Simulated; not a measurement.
**NiS (P6_3/mmc): further runs on one cell**

Computed with an electronic-structure code (DFT r²SCAN, scalar-relativistic, plane waves, PAW, unless a step's input says otherwise).

### 1 The starting structure

The structure is hexagonal, space group P6_3/mmc (No. 194). The conventional cell has a = 3.466 Å, b = 3.466 Å, c = 5.394 Å, α = 90.00°, β = 90.00°, γ = 120.00°. Ni (site symmetry -3m) has 6 S at 2.41 Å and 2 Ni at 2.70 Å as nearest neighbours. S (site symmetry -6m2) is surrounded by 6 Ni at 2.41 Å.

Structure file:

```cif
data_structure
_symmetry_space_group_name_H-M 'P 1'
_symmetry_Int_Tables_number 1
_cell_length_a 3.4664
_cell_length_b 3.4664
_cell_length_c 5.3944
_cell_angle_alpha 90.000
_cell_angle_beta 90.000
_cell_angle_gamma 120.000
_cell_volume 56.13
loop_
_atom_site_label
_atom_site_type_symbol
_atom_site_fract_x
_atom_site_fract_y
_atom_site_fract_z
_atom_site_occupancy
Ni1 Ni 0.00000 0.00000 0.00000 1
Ni2 Ni 0.00000 0.00000 0.50000 1
S1 S 0.33333 0.66667 0.25000 1
S2 S 0.66667 0.33333 0.75000 1
```

An earlier run at r²SCAN left this cell at 14.033 Å³/atom and 0.02 GPa (12×12×6 mesh). The large moments point both ways and cancel.

### 2 Field gradients and densities at the nuclei

input.yaml reads:

```yaml
crystal:
  lattice:
    - [3.4663793603, 0.0, 0.0]
    - [-1.7331896802, 3.0019725852, 0.0]
    - [0.0, 0.0, 5.3943515714]
  atoms:
    - { symbol: Ni, position: [0.0, 0.0, 0.0], spin: 1.33 }
    - { symbol: Ni, position: [0.0, 0.0, 0.5], spin: -1.33 }
    - { symbol: S, position: [0.3333333333, 0.6666666667, 0.2500000406] }
    - { symbol: S, position: [0.6666666667, 0.3333333333, 0.7499999594] }
basis:
  ecutwfc: 500
  ecutrho_ratio: 4
kpoints:
  mp_grid: { grid: [12, 12, 6] }
hamiltonian:
  xc: r2scan
scf:
  occupations: { method: gaussian, width: 0.05 }
output:
  forces: true
  stress: true
  eigenvalues: true
  populations: true
  efg:
    contact_densities: true
    quadrupole_moments_barn: { S: -0.0694, Ni: 0.162 }
magnetization:
  spin_polarized: true
checkpoint:
  read: start.run
  write: ck
  compress: false
  write_wavefunctions: false
  write_every: 100000
```

It reads its starting density from start.run, saved by an earlier run on this cell.

The run is started by

```
dft run input.yaml --threads 4 --pin off --max-ram 10240MiB --backend cpu --events-out ev --progress --plain --runs-dir out
```

What time and memory should one allow on 4 threads of Intel Xeon Platinum 8259CL at 2.50GHz (Skylake/Cascade Lake), shared host?

About 10 s, with a peak of 0.88 GiB.
